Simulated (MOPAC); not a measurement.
# PM6 run of SnH3 (SMILES [SnH3])

Aim: the vertical ionisation energy of SnH3 at PM6, from 2 runs. 

Program for the calculation: MOPAC 23.2.5.

15 further runs of the same task are left out: 15 set aside as unsound or not needed.

**1. The molecule**

The species is SnH3 (4 atoms), meant as a doublet with charge 0. SMILES: `[SnH3]`. The shape was relaxed beforehand at PM6.

Bond lengths: Sn1–H2 1.703 Å, Sn1–H3 1.703 Å, Sn1–H4 1.703 Å. Angles: H2–Sn1–H3 113.4°, H2–Sn1–H4 113.4°, H3–Sn1–H4 113.4°.

**2. The harmonic vibrations at PM6**

Contents of calc.mop:

```
PM6 FORCE THERMO(298,398,100) AUX(PRECISION=6) T=10M THREADS=1
PM6 frequencies

Sn     0.259676 1    -0.202823 1    -0.253669 1
H      1.129186 1    -0.035767 1     1.201147 1
H     -1.087944 1    -1.235721 1    -0.121386 1
H     -0.098999 1     1.284481 1    -1.001815 1
```

Started as:

```bash
mopac calc.mop
```

calc.out, shortened:

```text
MOPAC v23.2.5
PM6 CALCULATION RESULTS
[...]
           Empirical Formula: H3 Sn  =     4 atoms
      MOLECULAR POINT GROUP   :   C3v
[...]
 DIPOLE           X         Y         Z       TOTAL
 POINT-CHG.     0.054     0.083    -0.182     0.207
 HYBRID         0.217     0.330    -0.728     0.829
 SUM            0.271     0.413    -0.911     1.036
          GRADIENT NORM =   0.00223
[...]
          ZERO POINT ENERGY      13.292 KCAL/MOL
[...]
 FREQUENCY           584.19         Sn1 -- H 3         +33.3% ( 37.8%)      0.4%
[...]
 FREQUENCY           743.67         Sn1 -- H 3         +60.9% ( 60.9%)      0.1%
[...]
 FREQUENCY          2398.49         Sn1 -- H 3         +33.3% ( 57.8%)     99.8%
[...]
 FREQUENCY          2413.93         Sn1 -- H 3         +61.8% ( 78.5%)     99.8%
[...]
   TEMP. (K)   PARTITION FUNCTION   H.O.F.    ENTHALPY  HEAT CAPACITY ENTROPY
                                   KCAL/MOL   CAL/MOLE    CAL/K/MOL  CAL/K/MOL
 298.00  VIB.     0.1125D+01                   226.6215     2.5667     0.9938
         ROT.     0.3397D+03                   888.2803     2.9808    14.5622
         INT.     0.3820D+03                  1114.9018     5.5475    15.5560
         TRA.     0.1298D+28                  1480.4672     4.9680    40.3015
         TOT.                       62.077    2595.3690    10.5156    55.8575
 298.00  VIB.     0.1125D+01                   226.6215     2.5667     0.9938
         ROT.     0.3397D+03                   888.2803     2.9808    14.5622
[...]
           FORCE CONSTANT IN CARTESIAN COORDINATES (Millidynes/A)
    ATOM   CHEMICAL       X               Y               Z
   NUMBER   SYMBOL  FORCE CONSTANT  FORCE CONSTANT  FORCE CONSTANT
      1      Sn        4.798502        4.446216        2.054139
      2       H        3.416736        0.181581        0.100195
      3       H        0.700102        2.898215        0.100195
      4       H        0.700082        1.355422        1.643008
[...]
 * JOB ENDED NORMALLY *
[...]
```

Wall time 0.04 s (1 thread of Arm Neoverse V1, shared host).

**3. The singlet cation: the energy at PM6**

Contents of input.mop:

```
DISP CHARGE=1 1SCF PM6 AUX(PRECISION=6) THREADS=1
H3Sn charge 1

Sn     0.259676 1    -0.202823 1    -0.253669 1
H      1.129186 1    -0.035767 1     1.201147 1
H     -1.087944 1    -1.235721 1    -0.121386 1
H     -0.098999 1     1.284481 1    -1.001815 1
```

Started as:

```bash
mopac input.mop
```

input.out, shortened:

```text
MOPAC v23.2.5
PM6 CALCULATION RESULTS
[...]
           Empirical Formula: H3 Sn  =     4 atoms
      MOLECULAR POINT GROUP   :   C3v
[...]
     SCF FIELD WAS ACHIEVED
[...]
                              SUM =        227.16527 KCAL/MOL = FINAL HEAT OF FORMATION
          TOTAL ENERGY            =       -105.13843 EV
          ELECTRONIC ENERGY       =       -207.89754 EV
          CORE-CORE REPULSION     =        102.75911 EV
          COSMO AREA              =         84.49 SQUARE ANGSTROMS
          COSMO VOLUME            =         71.62 CUBIC ANGSTROMS
          IONIZATION POTENTIAL    =         17.330761 EV
          HOMO LUMO ENERGIES (EV) =        -17.331 -7.102
          NO. OF FILLED LEVELS    =          3
          MOLECULAR WEIGHT        =        121.7137         POINT GROUP:  C3v
[...]
                             CARTESIAN COORDINATES
   1   Sn        0.259676000    -0.202823000    -0.253669000
   2    H        1.129186000    -0.035767000     1.201147000
   3    H       -1.087944000    -1.235721000    -0.121386000
   4    H       -0.098999000     1.284481000    -1.001815000
           Empirical Formula: H3 Sn  =     4 atoms
      MOLECULAR POINT GROUP   :   C3v
[...]
              NET ATOMIC CHARGES AND DIPOLE CONTRIBUTIONS
  ATOM NO.   TYPE          CHARGE      No. of ELECS.   s-Pop       p-Pop
    1         Sn           0.974340        3.0257     1.31448     1.71118
    2          H           0.008553        0.9914     0.99145
    3          H           0.008555        0.9914     0.99144
    4          H           0.008552        0.9914     0.99145
 DIPOLE           X         Y         Z       TOTAL
 POINT-CHG.    -0.001     0.001     0.001     0.002
 HYBRID         0.621    -0.461    -0.622     0.992
 SUM            0.619    -0.460    -0.621     0.990
[...]
 * JOB ENDED NORMALLY *
[...]
```

It took 0.02 s on 1 thread of Arm Neoverse V1, shared host.

**4. Results**

Level: PM6.

```
                                          quantity           value
                     run 2, PM6: heat of formation   62.1 kcal/mol
                      singlet cation: total energy     -3.86377 Eh
                       singlet cation: HOMO energy       -17.33 eV
                       singlet cation: LUMO energy        -7.10 eV
                     singlet cation: HOMO–LUMO gap        10.23 eV
                 singlet cation: heat of formation  227.2 kcal/mol
vertical ionisation energy (to the singlet cation)        7.159 eV
```

What this shows: Removing an electron at fixed nuclei costs 7.16 eV (691 kJ/mol). 
